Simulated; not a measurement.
## C2H4F2Sn, SMILES C=[CH][SnH]([F])[F]: energies of removing a hydrogen

Run with an electronic-structure code, Python API.

The script reads `c2h4f2sn.xyz`:
```text
9

C     1.09670   -0.84600   -0.99200
C     0.38010   -0.80380    0.14910
Sn   -0.92120    0.81970    0.64810
F    -2.21210    0.99880   -0.68010
F     0.15190    2.45170    0.70850
H     0.94770    0.04280   -1.69910
H     1.72390   -1.63030   -1.25500
H     0.52760   -1.61540    0.83260
H    -1.60610    0.53620    2.27080
```

The script, `c2h4f2sn.py`:
```python
"""Cost of removing each kind of hydrogen from C2H4F2Sn, fragments frozen."""

from dataclasses import dataclass

import dft as az


@dataclass
class RunConfig:
    basis: str = "def2-SVP"
    xc: str = "r2SCAN"


settings = RunConfig()


def energy_of(molecule, charge=0, unpaired=0):
    calc = (
        molecule.calculation()
        .basis(gaussian=settings.basis)
        .functional(settings.xc)
    )
    if charge:
        calc = calc.charge(charge)
    if unpaired:
        calc = calc.spin("collinear", total=unpaired)
    report = calc.run(threads=1).report
    if report["published_state_doubts"]:
        print("  doubts:", report["published_state_doubts"])
    return report["free_energy_ev"]

def without(molecule, index):
    rest = az.Crystal.molecule()
    for i, site in enumerate(molecule.cartesian_sites):
        if i != index:
            rest = rest.atom(site.symbol, site.position_ang)
    return rest

c2h4f2sn = az.Crystal.molecule_from_extxyz("c2h4f2sn.xyz")

whole = energy_of(c2h4f2sn, 0)
hydrogen = energy_of(az.Crystal.molecule().atom("H", (0, 0, 0)), 0, 1)
print(f"E(molecule) = {whole:.5f} eV, E(H) = {hydrogen:.5f} eV")
for index in [6, 7, 8]:
    radical = energy_of(without(c2h4f2sn, index), 0, 1)
    print(f"H{index}: homolysis {23.060548 * (radical + hydrogen - whole):.1f} kcal/mol")
```

```console
$ python c2h4f2sn.py
E(molecule) = -13396.84718 eV, E(H) = -13.58417 eV
H6: homolysis 111.9 kcal/mol
H7: homolysis 108.0 kcal/mol
H8: homolysis 71.5 kcal/mol
```

Total energies depend on the basis set; only differences at equal settings carry meaning. The geometry is a force-field or estimated start, not a minimum of this method, and the basis set is short of its limit. All parts are taken at fixed geometry, without zero-point energy. def2 sets replace the cores of elements past krypton by effective core potentials. The spin-orbit lowering of heavy atoms is left out. Hardware and time: 15 s on 1 thread of AMD EPYC 9R45 96-Core Processor (Zen 5) (shared host), peak memory 0.28 GiB.
